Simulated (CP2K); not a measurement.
**BSi2H6Cl (SMILES B[SiH2][SiH2]Cl) at GFN2-xTB**

What is the energy change on altering one bond length of BSi2H6Cl at GFN2-xTB? The job is set up through an ASE script.

Program for the calculation: CP2K 2026.2.

2 further runs of the same task are left out: 2 set aside as unsound or not needed.

## 1. The molecule

The species is BSi2H6Cl (10 atoms), meant as a singlet with charge 0. As SMILES, `B[SiH2][SiH2]Cl`. The shape is that of a GFN2-xTB optimisation. This is one conformer, not always the lowest.

Bond lengths: B1–Si2 1.944 Å, Si2–Si3 2.338 Å, Si3–Cl4 2.039 Å, B1–H5 1.171 Å, B1–H6 1.171 Å, Si2–H7 1.476 Å, Si2–H8 1.476 Å, Si3–H9 1.464 Å, Si3–H10 1.466 Å. Some angles: B1–Si2–Si3 109.6°, Si2–Si3–Cl4 109.7°, B1–Si2–H7 116.5°, B1–Si2–H8 116.7°, Si3–Si2–H7 104.0°, Si3–Si2–H8 106.6°, Si2–B1–H5 121.8°, Si2–B1–H6 121.2°, Si2–Si3–H9 116.0°, Si2–Si3–H10 114.6°.

## 2. Energy and forces at GFN2-xTB

molecule.xyz

```xyz
10

B     -1.314600     1.420490    -0.234320
Si     0.442310     0.666940    -0.587030
Si     0.679430    -1.349590     0.571500
Cl    -1.111410    -2.322180     0.634830
H     -2.229170     1.208610    -0.933940
H     -1.523640     2.047190     0.732190
H      1.601850     1.468900    -0.148920
H      0.771360     0.384030    -1.998230
H      1.608560    -2.319460    -0.011530
H      1.075300    -1.204930     1.975440
```

calc.py

```python
import numpy as np
from ase.io import read
from ase.calculators.cp2k import CP2K

atoms = read("molecule.xyz")
atoms.set_cell([13.8, 14.4, 14.0])
atoms.center()
inp = """
&FORCE_EVAL
  METHOD QS
  &DFT
    ! Quickstep
    &QS
      METHOD XTB
      EPS_DEFAULT 1.0E-10
      &XTB
        GFN_TYPE TBLITE
        &TBLITE
          METHOD GFN2
        &END TBLITE
        CHECK_ATOMIC_CHARGES F
      &END XTB
    &END QS
    &POISSON
      PERIODIC NONE
      POISSON_SOLVER ANALYTIC
    &END POISSON
    ! SCF settings
    &SCF
      SCF_GUESS ATOMIC
      EPS_SCF 1.0E-06
      MAX_SCF 150
      ADDED_MOS 4
      &DIAGONALIZATION
        ALGORITHM STANDARD
      &END DIAGONALIZATION
      &MIXING
        METHOD DIRECT_P_MIXING
        ALPHA 0.4
      &END MIXING
    &END SCF
    ! extra output
    &PRINT
      &MOMENTS
        PERIODIC F
        REFERENCE COM
        MAX_MOMENT 1
      &END MOMENTS
      &MO ON
        ENERGIES T
        OCCUPATION_NUMBERS T
        NDIGITS 6
        &EACH
          QS_SCF 0
        &END EACH
        ADD_LAST NUMERIC
      &END MO
      &HIRSHFELD OFF
      &END HIRSHFELD
    &END PRINT
  &END DFT
  ! structure
  &SUBSYS
  &END SUBSYS
&END FORCE_EVAL
"""
cp2k = CP2K(command="cp2k.psmp -s", label="job", inp=inp, basis_set=None, basis_set_file=None, potential_file=None, pseudo_potential=None, xc=None, cutoff=None, max_scf=None, charge=None, uks=False,
            force_eval_method=None, print_level="LOW", poisson_solver=None, stress_tensor=False)
atoms.calc = cp2k
print("E / eV:", round(atoms.get_potential_energy(), 6))
forces = atoms.get_forces()
print(np.array2string(forces, precision=5, suppress_small=True))
print("largest force / (eV/A): %.4f" % np.linalg.norm(forces, axis=1).max())
```

The run is started by

```sh
$ OMP_NUM_THREADS=1 python calc.py
```

What it wrote:

```text
E / eV: -334.92617
[[-0.00385 -0.01659 -0.00996]
 [-0.00332  0.01122  0.00966]
 [ 0.0179  -0.01573  0.00292]
 [-0.00096  0.0022   0.00553]
 [ 0.01216  0.00652  0.00592]
 [-0.00122  0.00627 -0.00125]
 [-0.00417 -0.00221 -0.00551]
 [-0.00123 -0.00073  0.00478]
 [-0.00635  0.01181  0.00358]
 [-0.00896 -0.00275 -0.01567]]
largest force / (eV/A): 0.0240
```

job.out, shortened:

```text
CP2K| version string:                                       CP2K version 2026.2
[...]
 GLOBAL| Method name                                                        CP2K
[...]
 GLOBAL| Run type                                                   ENERGY_FORCE
[...]
 *** WARNING in qs_kind_types.F:2330 :: Information provided in the input ***
 *** file regarding BASIS for KIND <B> will be ignored!                   ***
 *** WARNING in qs_kind_types.F:2330 :: Information provided in the input ***
 *** file regarding BASIS for KIND <Si> will be ignored!                  ***
 *** WARNING in qs_kind_types.F:2330 :: Information provided in the input ***
 *** file regarding BASIS for KIND <Cl> will be ignored!                  ***
 *** WARNING in qs_kind_types.F:2330 :: Information provided in the input ***
 *** file regarding BASIS for KIND <H> will be ignored!                   ***
[...]
                             - Atoms:                                         10
[...]
                             - Spherical basis functions:                     37
[...]
 Number of electrons:                                                         24
[...]
  *** SCF run converged in    21 steps ***
[...]
  Fermi energy:                                                -0.32346870264039
[...]
 TB_DIPOLE| Moment [Debye]          1.80095918       1.90805210      -0.47774733
 TB_DIPOLE| Derivative [a.u.]       0.00000000       0.00000000       0.00000000
[...]
 ENERGY| Total FORCE_EVAL ( QS ) energy [hartree]            -12.308310806355749
[...]
```

It took 1.8 s on 1 thread of Intel Xeon Platinum 8375C at 2.90GHz (Ice Lake), shared host; peak memory 0.18 GiB.

## 3. The distorted shape, same level

molecule.xyz

```xyz
10

B     -2.474138     0.618531    -0.672429
Si    -0.717228    -0.135019    -1.025139
Si    -0.480108    -2.151549     0.133391
Cl    -2.270948    -3.124139     0.196721
H     -3.388708     0.406651    -1.372049
H     -2.683178     1.245231     0.294081
H      1.601850     1.468900    -0.148920
H     -0.388178    -0.417929    -2.436339
H      0.449022    -3.121419    -0.449639
H     -0.084238    -2.006889     1.537331
```

cp2k_ase.py

```python
import numpy as np
from ase.io import read
from ase.calculators.cp2k import CP2K

atoms = read("molecule.xyz")
atoms.set_cell([15.0, 14.6, 14.0])
atoms.center()
inp = """
&FORCE_EVAL
 METHOD QUICKSTEP
 &DFT
  # Quickstep
  &QS
   METHOD XTB
   EPS_DEFAULT 1.0E-10
   &XTB
    GFN_TYPE TBLITE
    &TBLITE
     METHOD GFN2
    &END TBLITE
    CHECK_ATOMIC_CHARGES F
   &END XTB
  &END QS
  # isolated system
  &POISSON
   PERIODIC NONE
   POISSON_SOLVER ANALYTIC
  &END POISSON
  &SCF
   SCF_GUESS ATOMIC
   EPS_SCF 1.0E-06
   MAX_SCF 150
   ADDED_MOS 4
   &DIAGONALIZATION
    ALGORITHM STANDARD
   &END DIAGONALIZATION
   &MIXING
    METHOD DIRECT_P_MIXING
    ALPHA 0.4
   &END MIXING
  &END SCF
  # extra output
  &PRINT
   &MOMENTS
    PERIODIC F
    REFERENCE COM
    MAX_MOMENT 1
   &END MOMENTS
   &MO ON
    ENERGIES T
    OCCUPATION_NUMBERS T
    NDIGITS 6
    &EACH
     QS_SCF 0
    &END EACH
    ADD_LAST NUMERIC
   &END MO
   &HIRSHFELD OFF
   &END HIRSHFELD
  &END PRINT
 &END DFT
 &SUBSYS
 &END SUBSYS
&END FORCE_EVAL
"""
cp2k = CP2K(command="cp2k.psmp -s", label="molecule", inp=inp, basis_set=None, basis_set_file=None, potential_file=None, pseudo_potential=None, xc=None, cutoff=None, max_scf=None, charge=None, uks=False,
            force_eval_method=None, print_level="LOW", poisson_solver=None, stress_tensor=False)
atoms.calc = cp2k
e = atoms.get_potential_energy()
f = atoms.get_forces()
print(f"energy = {e:.6f} eV")
print("forces (eV/angstrom):")
for s, v in zip(atoms.get_chemical_symbols(), f):
    print(f"{s:2s} {v[0]:10.5f} {v[1]:10.5f} {v[2]:10.5f}")
```

The run is started by

```sh
$ OMP_NUM_THREADS=1 python cp2k_ase.py
```

What it wrote:

```text
energy = -332.007983 eV
forces (eV/angstrom):
B     0.29463    0.22335    0.14660
Si    0.32930    0.31213    0.30811
Si    0.35656    0.08580    0.23762
Cl   -0.00653    0.05352   -0.04758
H     0.09910    0.00852   -0.06396
H    -0.03409   -0.03534    0.01219
H    -1.19107   -0.83006   -0.42725
H     0.23781    0.12975   -0.04665
H    -0.03461    0.01541   -0.07224
H    -0.05112    0.03692   -0.04685
```

molecule.out, shortened:

```text
CP2K| version string:                                       CP2K version 2026.2
[...]
 GLOBAL| Method name                                                        CP2K
[...]
 GLOBAL| Run type                                                   ENERGY_FORCE
[...]
 *** WARNING in qs_kind_types.F:2330 :: Information provided in the input ***
 *** file regarding BASIS for KIND <B> will be ignored!                   ***
 *** WARNING in qs_kind_types.F:2330 :: Information provided in the input ***
 *** file regarding BASIS for KIND <Si> will be ignored!                  ***
 *** WARNING in qs_kind_types.F:2330 :: Information provided in the input ***
 *** file regarding BASIS for KIND <Cl> will be ignored!                  ***
 *** WARNING in qs_kind_types.F:2330 :: Information provided in the input ***
 *** file regarding BASIS for KIND <H> will be ignored!                   ***
[...]
                             - Atoms:                                         10
[...]
                             - Spherical basis functions:                     37
[...]
 Number of electrons:                                                         24
[...]
  *** SCF run converged in    26 steps ***
[...]
  Fermi energy:                                                -0.33051691085038
[...]
 TB_DIPOLE| Moment [Debye]         -1.52595178      -0.62023545      -1.42197369
 TB_DIPOLE| Derivative [a.u.]       0.00000000       0.00000000       0.00000000
[...]
 ENERGY| Total FORCE_EVAL ( QS ) energy [hartree]            -12.201069405690323
[...]
```

It took 1.7 s on 1 thread of Intel Xeon Platinum 8375C at 2.90GHz (Ice Lake), shared host; peak memory 0.18 GiB.

## 4. Summary of results

Level: GFN2-xTB.

| quantity | value |
| --- | --- |
| first shape: total energy | -12.30831 Eh |
| first shape: dipole moment (from atomic charges alone) | 2.67 D |
| first shape: HOMO energy | -10.02 eV |
| first shape: LUMO energy | -7.91 eV |
| first shape: HOMO–LUMO gap | 2.11 eV |
| distorted shape: total energy | -12.20107 Eh |
| distorted shape: dipole moment (from atomic charges alone) | 2.18 D |
| distorted shape: HOMO energy | -9.32 eV |
| distorted shape: LUMO energy | -8.67 eV |
| distorted shape: HOMO–LUMO gap | 0.65 eV |
| energy change with the Si2–H7 bond stretched from 1.476 to 2.953 Å | 2.918 eV |

**Reading.** With the Si2–H7 bond stretched from 1.476 to 2.953 Å the energy rises by 2.92 eV (282 kJ/mol). The dipole (first shape) comes from point charges on the atoms alone, without atomic dipoles, so it is partial. The dipole (distorted shape) comes from point charges on the atoms alone, without atomic dipoles, so it is partial.
